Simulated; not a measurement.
# ScBiTe3: what a guessed cell relaxes into, part 3 of 3

Aim: relax a trial structure of ScBiTe3 and see where it ends.

DFT PBE, scalar-relativistic, plane waves, PAW. Earlier steps stand in the parts before.

### 4 Spin check on a coarse mesh

input.yaml

```yaml
crystal:
  lattice:
    - [5.8185560453, 0.0, 0.0]
    - [0.0, 5.8185560453, 0.0]
    - [0.0, 0.0, 5.8185560453]
  atoms:
    - { symbol: Sc, position: [0.0, 0.0, 0.0], spin: 1.0 }
    - { symbol: Bi, position: [0.5, 0.5, 0.5] }
    - { symbol: Te, position: [0.0, 0.5, 0.5] }
    - { symbol: Te, position: [0.5, 0.5, 0.0] }
    - { symbol: Te, position: [0.5, 0.0, 0.5] }
basis:
  ecutwfc: 420
kpoints:
  mp_grid: { grid: [4, 4, 4] }
hamiltonian:
  xc: pbe
scf:
  occupations: { method: gaussian, width: 0.1 }
  lower_state_search: "off"
output:
  forces: true
  stress: true
  eigenvalues: true
  populations: true
magnetization:
  spin_polarized: true
```

The run is started by

```
$ dft run input.yaml --threads 1 --pin off --max-ram 2560MiB --backend cpu --events-out ev --progress --plain --runs-dir out
```

What it wrote (excerpt; [...] marks lines left out):

```text
[...]
SCF converged after 24 iterations
Magnetization: 0.4791 μB (37.2395 up, 36.7605 down)
Absolute magnetization: 0.9704 μB (∫|ρ↑−ρ↓|, with the PAW one-centre terms)
Spin contamination: 0.0727 ħ² per cell (⟨S²⟩ above its minimum at these occupations)
[...]
       -0.000000       0.349029       0.000000
        0.000000       0.000000       0.349029
  P = ⅓ Tr σ = 0.3490 GPa (3.490 kbar)
--- Band table (eV; the first three rows and the last of 20) ---
[...]
--- Löwdin populations: 5 sites ---
  site symbol       q [e]    m [muB]
     0     Sc     10.0420     0.7428
     1     Bi     14.4906     0.0061
     2     Te     16.3943    -0.0927
     3     Te     16.3943    -0.0927
     4     Te     16.3943    -0.0927
  spilling = 0.003843 (of n_electrons = 74.000000)
```

It took 26 s on 1 thread of Arm Neoverse V2, shared host; peak memory 0.55 GiB.

By site:

| atom | moment in the atom's sphere (μB) | Löwdin electrons |
| --- | --- | --- |
| Sc1 | 0.65 | 10.04 |
| Bi2 | 0.00 | 14.49 |
| Te3 | -0.05 | 16.39 |
| Te4 | -0.05 | 16.39 |
| Te5 | -0.05 | 16.39 |

The Löwdin counts miss 0.28 of the 74 electrons, which the atomic orbitals do not span, so they are no charges.

The same cell is solved with trial moments on Sc. The largest site moment that stays is 0.65 μB and the cell's total 0.48 μB. The workflow keeps spin only above 0.25 μB on a site, so spin is kept from here on.

### 5 Final relaxation

The end of the coarse run is made exact in the group found at a tolerance of 0.06 Å and reduced to its primitive cell.

input.yaml: that of step 4 with these lines changed.

```diff
@@ -6,3 +6,3 @@
   atoms:
-    - { symbol: Sc, position: [0.0, 0.0, 0.0], spin: 1.0 }
+    - { symbol: Sc, position: [0.0, 0.0, 0.0], spin: 0.71 }
     - { symbol: Bi, position: [0.5, 0.5, 0.5] }
@@ -14,3 +14,3 @@
 kpoints:
-  mp_grid: { grid: [4, 4, 4] }
+  mp_grid: { grid: [6, 6, 6] }
 hamiltonian:
@@ -19,3 +19,2 @@
   occupations: { method: gaussian, width: 0.1 }
-  lower_state_search: "off"
 output:
@@ -27 +26,6 @@
   spin_polarized: true
+relax:
+  adjacent_minimum: "off"
+  f_tol: 0.01
+  max_steps: 80
+  cell: { stress_tol: 0.05 }
```

The run is started by

```
$ dft run input.yaml --threads 1 --pin off --max-ram 2560MiB --backend cpu --events-out ev --progress --plain --runs-dir out
```

What it wrote:

```text
Warning: RAYON_NUM_THREADS=1 ignored (pool sized by the plan → 1); use --threads N
[... 10 set-up lines as earlier in the session ...]
Crystal: 5 atoms, lattice volume = 196.991 Å³
Basis set: ecut = 420 eV, 3887 PW (Γ), exchange–correlation on 80×80×80 points (8 copies of the dense FFT grid, shifted against one another)
Bands: 45, of which v1, the nominal top of the filled ones, is band 37 counted from 1 (36 counted from 0)
[... 1 set-up line as earlier in the session ...]
Space group: Pm-3m (ITA 221), of the structure as read, at distance tolerance 5.8e-5 Å
Magnetic group: BNS 221.92 (UNI 1594), of the structure as read, at distance tolerance 5.8e-5 Å
k-points: 20 of 216
[... 7 set-up lines as earlier in the session ...]
Initial density: superposition of atomic densities (chi_scale 0.1, normalization cell, long waves kept (reshape's long-wave potential 0.01 eV rms))
Starting moments: Σ|m| = 0.71 μB on 1 of 5 sites
[... 2 set-up lines as earlier in the session ...]
iter 1 solved again at ethr=1.69e-3 eV; its pass at ethr=3.10e-3 eV (dr2=1.25e0 eV) is discarded
SCF iter   1: F=—  HF=-35470.422656 eV  |F-HF|=—  |Δ(HF+E_count)|=         —  Δρ=9.86e-3 (↑8.56e-3 ↓9.86e-3)  dr2=1.25e0  dr2_m=4.22e-3  M=0.384 μB ∫|m|=0.904 μB  β_m=0.30  ethr=1.69e-3  ⟨swp⟩=1.0  Hψ=9137  notcnv=0
Mixer restart at iter 1: flushing history
preconditioner: auto → Kerker (q_TF=auto, 2.318 Å⁻¹)  [metal: Δε(μ)=0.023 eV  Ē_g=5.768 eV  σ=0.100 eV  W_gap=0.13  n_scr=32 (ndim 8)  ℏωp=13.5 eV  f_vac=0.013  D(μ)=6.65/eV (n_scr^D=56)]
spin=Collinear: Kerker preconditioning applied to the charge; magnetization (m = ρ↑ − ρ↓) channel mixes plain (no charge-response kernel on spin).
SCF iter   2: F=—  HF=-35470.302445 eV  |F-HF|=—  |Δ(HF+E_count)|=   1.20e-1  Δρ=7.57e-3 (↑6.40e-3 ↓7.57e-3)  dr2=7.47e-1  dr2_m=4.16e-3  M=0.324 μB ∫|m|=0.910 μB  β_m=0.65  ethr=1.68e-3  ⟨swp⟩=2.0  Hψ=2016  notcnv=0
SCF iter   3: F=—  HF=-35470.144857 eV  |F-HF|=—  |Δ(HF+E_count)|=   1.58e-1  Δρ=1.49e-3 (↑1.36e-3 ↓1.49e-3)  dr2=3.00e-2  dr2_m=3.24e-4  M=0.235 μB ∫|m|=0.886 μB  β_m=0.72  ethr=1.01e-3  ⟨swp⟩=3.2  Hψ=2795  notcnv=0
SCF iter   4: F=—  HF=-35470.147357 eV  |F-HF|=—  |Δ(HF+E_count)|=         —  Δρ=6.31e-4 (↑6.31e-4 ↓6.04e-4)  dr2=4.54e-3  dr2_m=1.01e-4  M=0.225 μB ∫|m|=0.854 μB  β_m=0.72  ethr=4.06e-5  ⟨swp⟩=2.3  Hψ=2789  notcnv=0  defer=1
Mixer restart at iter 4: flushing history
SCF iter   5: F=—  HF=-35470.150512 eV  |F-HF|=—  |Δ(HF+E_count)|=   3.15e-3  Δρ=7.51e-4 (↑7.51e-4 ↓3.83e-4)  dr2=2.56e-3  dr2_m=2.24e-4  M=0.244 μB ∫|m|=0.881 μB  β_m=0.86  ethr=6.14e-6  ⟨swp⟩=1.4  Hψ=1856  notcnv=0  defer=14
SCF iter   6: F=—  HF=-35470.152677 eV  |F-HF|=—  |Δ(HF+E_count)|=   2.16e-3  Δρ=5.26e-4 (↑5.26e-4 ↓2.31e-4)  dr2=1.25e-3  dr2_m=1.44e-4  M=0.254 μB ∫|m|=0.898 μB  β_m=0.93  ethr=3.46e-6  ⟨swp⟩=2.1  Hψ=3291  notcnv=0  defer=20
SCF iter   7: F=—  HF=-35470.153138 eV  |F-HF|=—  |Δ(HF+E_count)|=   4.62e-4  Δρ=2.10e-4 (↑2.10e-4 ↓8.13e-5)  dr2=2.08e-4  dr2_m=1.57e-5  M=0.257 μB ∫|m|=0.906 μB  β_m=0.97  ethr=1.70e-6  ⟨swp⟩=2.0  Hψ=2998  notcnv=0  defer=22
SCF iter   8: F=—  HF=-35470.153334 eV  |F-HF|=—  |Δ(HF+E_count)|=   1.95e-4  Δρ=1.68e-4 (↑1.68e-4 ↓6.42e-5)  dr2=2.11e-4  dr2_m=7.88e-6  M=0.260 μB ∫|m|=0.910 μB  β_m=0.98  ethr=2.81e-7  ⟨swp⟩=2.0  Hψ=2649  notcnv=0  defer=22
SCF iter   9: F=—  HF=-35470.153390 eV  |F-HF|=—  |Δ(HF+E_count)|=   5.58e-5  Δρ=2.35e-4 (↑2.35e-4 ↓3.84e-5)  dr2=1.72e-4  dr2_m=3.15e-5  M=0.270 μB ∫|m|=0.926 μB  β_m=0.99  ethr=2.81e-7  ⟨swp⟩=2.1  Hψ=3238  notcnv=0  defer=23
SCF iter  10: F=—  HF=-35470.153420 eV  |F-HF|=—  |Δ(HF+E_count)|=   3.00e-5  Δρ=1.84e-4 (↑1.84e-4 ↓2.33e-5)  dr2=1.47e-4  dr2_m=1.77e-5  M=0.273 μB ∫|m|=0.931 μB  β_m=1.00  ethr=2.32e-7  ⟨swp⟩=1.5  Hψ=2216  notcnv=0  defer=23
SCF iter  11: F=—  HF=-35470.153414 eV  |F-HF|=—  |Δ(HF+E_count)|=   5.29e-6  Δρ=3.11e-5 (↑3.11e-5 ↓7.76e-6)  dr2=6.19e-6  dr2_m=4.32e-7  M=0.272 μB ∫|m|=0.930 μB  β_m=0.96  ethr=1.98e-7  ⟨swp⟩=1.7  Hψ=2242  notcnv=0  defer=23
SCF iter  12: F=—  HF=-35470.153410 eV  |F-HF|=—  |Δ(HF+E_count)|=   3.93e-6  Δρ=1.27e-5 (↑1.27e-5 ↓4.74e-6)  dr2=1.68e-7  dr2_m=1.26e-7  M=0.272 μB ∫|m|=0.929 μB  β_m=0.98  ethr=8.36e-9  ⟨swp⟩=1.2  Hψ=1817  notcnv=0  defer=23
SCF iter  13: F=—  HF=-35470.153411 eV  |F-HF|=—  |Δ(HF+E_count)|=   1.53e-7  Δρ=5.66e-6 (↑5.66e-6 ↓1.07e-6)  dr2=2.15e-7  dr2_m=1.39e-8  M=0.273 μB ∫|m|=0.930 μB  β_m=0.99  ethr=2.27e-10  ⟨swp⟩=2.1  Hψ=3334  notcnv=0  defer=23
SCF iter  14: F=—  HF=-35470.153411 eV  |F-HF|=—  |Δ(HF+E_count)|=   2.32e-9  Δρ=1.64e-6 (↑1.64e-6 ↓6.21e-7)  dr2=3.20e-8  dr2_m=5.76e-10  M=0.273 μB ∫|m|=0.930 μB  β_m=0.99  ethr=2.27e-10  ⟨swp⟩=2.0  Hψ=1937  notcnv=0  defer=23
SCF iter  15: F=—  HF=-35470.153411 eV  |F-HF|=—  |Δ(HF+E_count)|=   2.18e-9  Δρ=8.37e-7 (↑8.37e-7 ↓1.80e-7)  dr2=5.75e-9  dr2_m=2.43e-10  M=0.273 μB ∫|m|=0.930 μB  β_m=1.00  ethr=4.33e-11  ⟨swp⟩=1.7  Hψ=1900  notcnv=0  defer=23
SCF iter  16: F=-35470.153411 eV  HF=-35470.153411 eV  |F-HF|=1.56e-9  |Δ(HF+E_count)|=  3.93e-10  Δρ=4.79e-7 (↑4.79e-7 ↓1.23e-7)  dr2=1.75e-9  dr2_m=6.76e-11  M=0.273 μB ∫|m|=0.930 μB  ethr=7.77e-12  ⟨swp⟩=5.4  Hψ=5310  notcnv=0
SCF 1 converged in 16 iterations: F = -35470.153411 eV  dr2 = 1.75e-9
relax step   1: F+E_penalty+E_count = -35470.15341054 eV  Δ(F+E_penalty+E_count) = +0.000e0 eV  max|allowed force component| = 5.074e-28 eV/Å  Δτ_max = 0.0000 Å  P = +0.125 GPa  Ω = 196.991 Å³  (16 SCF iters, dr2 threshold 1.00e-7 eV, accepted)
[... 19 lines left out ...]
relax step   2: F+E_penalty+E_count = -35470.15360499 eV  Δ(F+E_penalty+E_count) = -1.944e-4 eV  max|allowed force component| = 4.878e-29 eV/Å  Δτ_max = 0.0000 Å  P = +0.016 GPa  Ω = 197.644 Å³  energy of the carried Pulay correction = -9.404e-5 eV  (10 SCF iters, dr2 threshold 3.92e-8 eV, accepted)
[... 14 lines left out ...]
relax step   3: F+E_penalty+E_count = -35470.15368371 eV  Δ(F+E_penalty+E_count) = -7.872e-5 eV  max|allowed force component| = 5.433e-29 eV/Å  Δτ_max = 0.0000 Å  P = +0.016 GPa  Ω = 197.644 Å³  stress off target by 1.63e-2 GPa  SCF on the basis re-selected at this cell (its energy is not comparable with the rows above)  (8 SCF iters)
basis re-selected at this cell: Δ(F+E_penalty+E_count) = -7.872e-5 eV, ΔP = -0.000 GPa vs the last step (what re-selecting the basis moved, of the pressure what is left beyond the Pulay correction that the steps carried, after the strain that the cell walked since its last selection, with what the two solves' SCF thresholds leave and, on support functions, any second-order correction that the steps lacked; it is no measure of the basis error at this ecutwfc). This SCF's stress stands 1.63e-2 GPa from its target on what of the cell is left free (relax.cell.stress_tol is 5.00e-2 GPa) and its largest allowed force component is 5.43e-29 eV/Å (relax.f_tol is 1.00e-2 eV/Å): within both
SCF converged after 8 iterations
Magnetization: 0.2748 μB (37.1374 up, 36.8626 down)
Absolute magnetization: 0.9427 μB (∫|ρ↑−ρ↓|, with the PAW one-centre terms)
Spin contamination: 0.0949 ħ² per cell (⟨S²⟩ above its minimum at these occupations)
Per-site moments (μB) at R_I (Å): [(0.5561705421263213, 1.6990407832581234), (-0.0010441266860888923, 1.201403259354322), (-0.06859605740704512, 1.201403259354322), (-0.06859605740704507, 1.201403259354322), (-0.06859605740704526, 1.201403259354322)]
Free energy (F): -35470.153684 eV
Harris-Foulkes:  -35470.153684 eV  (|F-HF|=7.28e-12)
Internal energy: -35470.126239 eV  (E = F + TS)
E sigma→0 (E₀):  -35470.139961 eV
Entropy (-TS):   -0.027445 eV (-5.489 meV/atom)
Fermi energy:    6.610245 eV
--- Per-component energies (eV) ---
  E_band       = -1236.440120
  E_kinetic    = 1098.667859
  E_local      = -7638.574502  (includes V_loc(G=0)·N_el)
  E_nonlocal   = -283.562363
  E_hartree    = 3855.881445
  E_xc         = -625.016530
  E_vxc        = -581.008477  (∫ρ·V_xc dr)
  E_paw        = -25606.643438  (= ΣΔE_a)
  E_vpaw       = -1543.724608  (= ΣTr[D̂ρ^β])
  E_aug_tail   = -0.000931  (compensation charges beyond the density's cutoff)
  E_ewald      = -6270.877779
  E_smearing   = -0.027445  (= −TS)
  E_closure    = -0.000000  (closes the sum)
  Σ components = -35470.153684   (vs F -35470.153684, Δ=0.00e0)
--- Forces (eV/Å), atoms counted from 1 ---
  atom   1  Sc     0.00000000    -0.00000000     0.00000000
  atom   2  Bi    -0.00000000     0.00000000    -0.00000000
  atom   3  Te     0.00000000     0.00000000     0.00000000
  atom   4  Te    -0.00000000    -0.00000000     0.00000000
  atom   5  Te     0.00000000    -0.00000000     0.00000000
  max |Σ_I F_I| component: 7.80e-29 eV/Å
--- Stress (GPa, compression-positive) ---
        0.016321      -0.000000      -0.000000
        0.000000       0.016321       0.000000
       -0.000000       0.000000       0.016321
  P = ⅓ Tr σ = 0.0163 GPa (0.163 kbar)
--- Band table (eV; the first three rows and the last of 40) ---
  k-point 0 ↑: bands = ["-45.3066", "-29.7286", "-29.7263", "-29.7263", "-29.6808", "-29.6808", "-29.6808", "-29.6764", "-29.6764", "-29.6764", "-29.5829", "-29.5829", "-29.5821", "-29.5821", "-29.5821", "-29.5810", "-23.8822", "-23.8822", "-23.8822", "-16.6020", "-16.6020", "-16.5407", "-16.5407", "-16.5407", "-6.5500", "-3.2948", "-3.2948", "-1.2142", "1.6382", "1.6382", "1.6382", "5.7141", "5.7141", "5.7141", "5.7948", "5.7948", "5.7948", "6.5413", "6.5413", "6.5432", "6.7074", "6.7074", "6.7074", "11.1100", "11.1100"]
[... 3 lines left out ...]
--- Relaxed structure (2 steps of the walk, 2 accepted, 1 SCFs on fresh bases) ---
  F+E_penalty+E_count = -35470.15368371 eV   max|allowed force component| = 5.433e-29 eV/Å   (the final SCF, on the basis selected at the relaxed cell)
  cell:  # Å, volume = 197.6444 Å³
    - [5.824985499899745, -2.2067947279437074e-35, 1.6049416203226965e-35]
    - [-2.2067947279437074e-35, 5.824985499899745, 0.0]
    - [1.6049416203226965e-35, 0.0, 5.824985499899745]
  atoms:
    - { symbol: Sc, position: [4.316764531010918e-35, -1.5860316966973025e-35, -4.1374739913842667e-36] }
    - { symbol: Bi, position: [0.49999999999999994, 0.49999999999999994, 0.49999999999999994] }
    - { symbol: Te, position: [-1.4067411570706505e-35, 0.49999999999999994, 0.49999999999999994] }
    - { symbol: Te, position: [0.49999999999999994, 0.49999999999999994, -1.6704779438076223e-52] }
    - { symbol: Te, position: [0.49999999999999994, 1.3791579971280894e-36, 0.49999999999999994] }
--- Löwdin populations: 5 sites ---
  site symbol       q [e]    m [muB]
     0     Sc     10.0425     0.6312
     1     Bi     14.5341     0.0018
     2     Te     16.3787    -0.1216
     3     Te     16.3787    -0.1216
     4     Te     16.3787    -0.1216
  spilling = 0.003882 (of n_electrons = 74.000000)
```

It took 84 s on 1 thread of Arm Neoverse V2, shared host; peak memory 0.64 GiB.

Step by step:

```csv
step,energy from step 1 (eV/cell),largest force component (eV/Å),pressure (GPa),volume (Å³)
1,0.0000,0.0000,0.13,196.99
2,-0.0002,0.0000,0.02,197.64
3,-0.0003,0.0000,0.02,197.64
```

Step 1 is the start. Step 3 repeats the geometry before it on a plane-wave basis chosen anew for that cell, so its energy need not be comparable with the rows above.

|  | before | after | change |
| --- | --- | --- | --- |
| a (Å) | 5.819 | 5.825 | +0.1 % |
| b (Å) | 5.819 | 5.825 | +0.1 % |
| c (Å) | 5.819 | 5.825 | +0.1 % |
| volume (Å³/atom) | 39.40 | 39.53 | +0.3 % |
| shortest distance (Å) | 2.909 | 2.912 | +0.1 % |
| space group (0.01 Å) | Pm-3m | Pm-3m | same |

The run keeps the 48 symmetry operations of the start, so it could not have lowered the symmetry.

Per atom:

| atom | moment in the atom's sphere (μB) | Löwdin electrons |
| --- | --- | --- |
| Sc1 | 0.56 | 10.04 |
| Bi2 | 0.00 | 14.53 |
| Te3 | -0.07 | 16.38 |
| Te4 | -0.07 | 16.38 |
| Te5 | -0.07 | 16.38 |

The Löwdin counts miss 0.29 of the 74 electrons, which the atomic orbitals do not span, so they are no charges.

### 6 What came out

What follows sums up all 3 parts. Changes of volume or cell count from the first structure of part 1.

```
                              quantity                                                                      value
symmetry at the end (tolerance 0.05 Å)                                                space group Pm-3m (No. 221)
                     conventional cell  a = 5.825 Å, b = 5.825 Å, c = 5.825 Å, α = 90.00°, β = 90.00°, γ = 90.00°
                                volume                                                              39.53 Å³/atom
              energy over the elements                                                              +0.42 eV/atom
                       gap on the mesh                                                               none (metal)
                          total moment                                                               0.27 μB/cell
```

**Reading.** The space group Pm-3m (No. 221) is kept, and the volume per atom grows by 38.0 % from the first guess. The formation energy is positive, so the separate elements lie lower. No finished test with a distortion of lower symmetry is shown, so the end may be a saddle point. The runs treat Bi, Te without spin-orbit coupling. Other magnetic orders were not searched.
